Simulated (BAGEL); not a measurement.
# GeSiNH7 (SMILES [SiH3][NH][GeH3]): HF/3-21G (density fitting with cc-pvqz-jkfit)

Aim: the vertical ionisation energy of GeSiNH7 at HF/3-21G (density fitting with cc-pvqz-jkfit), from 2 runs. 

Program for the calculation: BAGEL 1.2.2.

4 further runs of the same task are left out: 3 that didn't finish, 1 set aside as unsound or not needed.

## 1. The system as given

GeSiNH7: 10 atoms, total charge 0, spin state singlet. As SMILES, `[SiH3][NH][GeH3]`. The shape is that of a PBE0-D4/def2-TZVP optimisation.

Bond lengths: Si1–N2 1.718 Å, N2–Ge3 1.839 Å, Si1–H4 1.486 Å, Si1–H5 1.489 Å, Si1–H6 1.492 Å, N2–H7 1.009 Å, Ge3–H8 1.534 Å, Ge3–H9 1.543 Å, Ge3–H10 1.538 Å. Some angles: Si1–N2–Ge3 127.5°, Si1–N2–H7 117.0°, Ge3–N2–H7 114.2°, N2–Si1–H4 107.3°, N2–Si1–H5 110.3°, N2–Si1–H6 114.2°, N2–Ge3–H8 106.7°, N2–Ge3–H9 111.7°, N2–Ge3–H10 108.4°, H4–Si1–H5 110.0°.

## 2. A single-point energy at HF/3-21G (density fitting with cc-pvqz-jkfit)

calc.json reads:

```json
{ "bagel" : [

{
  "title" : "molecule",
  "basis" : "3-21g",
  "df_basis" : "cc-pvqz-jkfit",
  "angstrom" : true,
  "geometry" : [
    { "atom" : "Si", "xyz" : [      -1.146800,       0.522200,      -0.945600 ] },
    { "atom" : "N", "xyz" : [       0.461400,       0.319100,      -0.375700 ] },
    { "atom" : "Ge", "xyz" : [       1.020100,      -0.675800,       1.066200 ] },
    { "atom" : "H", "xyz" : [      -1.923700,      -0.668500,      -0.512900 ] },
    { "atom" : "H", "xyz" : [      -1.160200,       0.627200,      -2.430500 ] },
    { "atom" : "H", "xyz" : [      -1.835500,       1.735800,      -0.416100 ] },
    { "atom" : "H", "xyz" : [       1.159100,       0.952900,      -0.736500 ] },
    { "atom" : "H", "xyz" : [      -0.018900,      -1.787400,       1.262400 ] },
    { "atom" : "H", "xyz" : [       1.119900,       0.180400,       2.345600 ] },
    { "atom" : "H", "xyz" : [       2.407800,      -1.257200,       0.745900 ] }
  ]
},

{ "title" : "hf" },

{ "title" : "print", "file" : "orbitals.molden", "orbitals" : true }

]}
```

Launch:

```bash
$ BAGEL_NUM_THREADS=1 BAGEL calc.json > calc.out
```

What it wrote:

```text
* using 1 threads per process

  ===============================================================
  ===============================================================

  *** Geometry ***

  { "atom" : "Si", "xyz" : [     -2.167138,      0.986815,     -1.786925 ] },
  { "atom" : "N", "xyz" : [      0.871920,      0.603012,     -0.709970 ] },
  { "atom" : "Ge", "xyz" : [      1.927710,     -1.277077,      2.014826 ] },
  { "atom" : "H", "xyz" : [     -3.635266,     -1.263282,     -0.969241 ] },
  { "atom" : "H", "xyz" : [     -2.192460,      1.185236,     -4.592979 ] },
  { "atom" : "H", "xyz" : [     -3.468592,      3.280187,     -0.786315 ] },
  { "atom" : "H", "xyz" : [      2.190382,      1.800720,     -1.391783 ] },
  { "atom" : "H", "xyz" : [     -0.035716,     -3.377696,      2.385590 ] },
  { "atom" : "H", "xyz" : [      2.116304,      0.340907,      4.432542 ] },
  { "atom" : "H", "xyz" : [      4.550083,     -2.375764,      1.409547 ] },

  Number of auxiliary basis functions:      829

  Since a DF basis is specified, we compute 2- and 3-index integrals:
    o Being stored without compression. Storage requirement is 0.022 GB

  Number of basis functions:       58
  Number of electrons      :       60

    * METHOD: MOLECULE                             0.71

  *** RHF ***

  === Nuclear Repulsion ===
   261.2513747906

      * DIIS with orbital gradients will be used.

  === RHF iteration (3-21g) ===
      0      -2410.85795968          0.01931896           0.13
      1      -2410.92645681          0.01157142           0.11
      2      -2410.95825196          0.00114399           0.10
      3      -2410.95883634          0.00007131           0.10
      4      -2410.95884133          0.00002257           0.10
      5      -2410.95884179          0.00000599           0.10
      6      -2410.95884183          0.00000139           0.11
      7      -2410.95884183          0.00000025           0.10
      8      -2410.95884183          0.00000007           0.10
      9      -2410.95884183          0.00000003           0.10
     10      -2410.95884183          0.00000001           0.13
    * SCF iteration converged.

    * Permanent dipole moment:
           (   -0.353056,    -0.157805,    -0.083563) a.u.

    * METHOD: HF                                   1.44

    * METHOD: PRINT                                0.01

  ===============================================================
```

Run time: 2.6 s. Hardware: 1 thread of Intel Xeon Platinum 8375C at 2.90GHz (Ice Lake), shared host; peak memory 0.14 GiB.

## 3. The doublet cation

job.json reads:

```json
{ "bagel": [

{
  "title": "molecule",
  "basis": "3-21g",
  "df_basis": "cc-pvqz-jkfit",
  "angstrom": true,
  "geometry": [
    { "atom": "Si", "xyz": [   -1.146800,    0.522200,   -0.945600 ] },
    { "atom": "N", "xyz": [    0.461400,    0.319100,   -0.375700 ] },
    { "atom": "Ge", "xyz": [    1.020100,   -0.675800,    1.066200 ] },
    { "atom": "H", "xyz": [   -1.923700,   -0.668500,   -0.512900 ] },
    { "atom": "H", "xyz": [   -1.160200,    0.627200,   -2.430500 ] },
    { "atom": "H", "xyz": [   -1.835500,    1.735800,   -0.416100 ] },
    { "atom": "H", "xyz": [    1.159100,    0.952900,   -0.736500 ] },
    { "atom": "H", "xyz": [   -0.018900,   -1.787400,    1.262400 ] },
    { "atom": "H", "xyz": [    1.119900,    0.180400,    2.345600 ] },
    { "atom": "H", "xyz": [    2.407800,   -1.257200,    0.745900 ] }
  ]
},
{ "title": "uhf", "charge": 1, "nopen": 1 },
{ "title": "print", "file": "orbitals.molden", "orbitals": true }

]}
```

Launch:

```bash
$ BAGEL_NUM_THREADS=1 BAGEL job.json > job.out
```

What it wrote:

```text
* using 1 threads per process

  ===============================================================
  ===============================================================

  *** Geometry ***

  { "atom" : "Si", "xyz" : [     -2.167138,      0.986815,     -1.786925 ] },
  { "atom" : "N", "xyz" : [      0.871920,      0.603012,     -0.709970 ] },
  { "atom" : "Ge", "xyz" : [      1.927710,     -1.277077,      2.014826 ] },
  { "atom" : "H", "xyz" : [     -3.635266,     -1.263282,     -0.969241 ] },
  { "atom" : "H", "xyz" : [     -2.192460,      1.185236,     -4.592979 ] },
  { "atom" : "H", "xyz" : [     -3.468592,      3.280187,     -0.786315 ] },
  { "atom" : "H", "xyz" : [      2.190382,      1.800720,     -1.391783 ] },
  { "atom" : "H", "xyz" : [     -0.035716,     -3.377696,      2.385590 ] },
  { "atom" : "H", "xyz" : [      2.116304,      0.340907,      4.432542 ] },
  { "atom" : "H", "xyz" : [      4.550083,     -2.375764,      1.409547 ] },

  Number of auxiliary basis functions:      829

  Since a DF basis is specified, we compute 2- and 3-index integrals:
    o Being stored without compression. Storage requirement is 0.022 GB

  Number of basis functions:       58
  Number of electrons      :       60

    * METHOD: MOLECULE                             0.68

  *** Open-shell HF ***

  === Nuclear Repulsion ===
   261.2513747906

      * DIIS with orbital gradients will be used.

  === UHF iteration (3-21g) ===
      0      -2410.53607582          0.02653402           0.23
      1      -2410.62181047          0.01721317           0.20
      2      -2410.64634810          0.00965411           0.21
      3      -2410.65608838          0.00314248           0.20
      4      -2410.66130216          0.00079925           0.23
      5      -2410.66165885          0.00020099           0.27
      6      -2410.66175472          0.00004587           0.22
      7      -2410.66178916          0.00003025           0.21
      8      -2410.66180570          0.00001013           0.20
      9      -2410.66180674          0.00000337           0.20
     10      -2410.66180680          0.00000222           0.20
     11      -2410.66180683          0.00000073           0.21
     12      -2410.66180683          0.00000039           0.20
     13      -2410.66180683          0.00000024           0.21
     14      -2410.66180683          0.00000017           0.23
     15      -2410.66180683          0.00000010           0.21
     16      -2410.66180683          0.00000004           0.23
     17      -2410.66180683          0.00000002           0.22
     18      -2410.66180683          0.00000001           0.23
    * SCF iteration converged.

    * S^2 (UHF) is 0.7645

    * Permanent dipole moment:
           (   -0.125145,    -0.953136,     0.799266) a.u.

    * METHOD: UHF                                  4.35

    * METHOD: PRINT                                0.01

  ===============================================================
```

Wall time 5.7 s (1 thread of Intel Xeon Platinum 8375C at 2.90GHz (Ice Lake), shared host); peak memory 0.14 GiB.

## 4. Outcome

Level: HF/3-21G (density fitting with cc-pvqz-jkfit).

```
                                          quantity           value
                     singlet GeSiNH7: total energy  -2410.95884 Eh
                    singlet GeSiNH7: dipole moment          1.01 D
                      singlet GeSiNH7: HOMO energy       -10.21 eV
                      singlet GeSiNH7: LUMO energy         3.98 eV
                    singlet GeSiNH7: HOMO–LUMO gap        14.19 eV
                      doublet cation: total energy  -2410.66181 Eh
                              doublet cation: ⟨S²⟩           0.764
vertical ionisation energy (to the doublet cation)        8.083 eV
```

**Reading.** The vertical ionisation energy comes to 8.08 eV (186 kcal/mol). The negative HOMO energy of the first species, 10.21 eV, lies 2.12 eV above that difference.
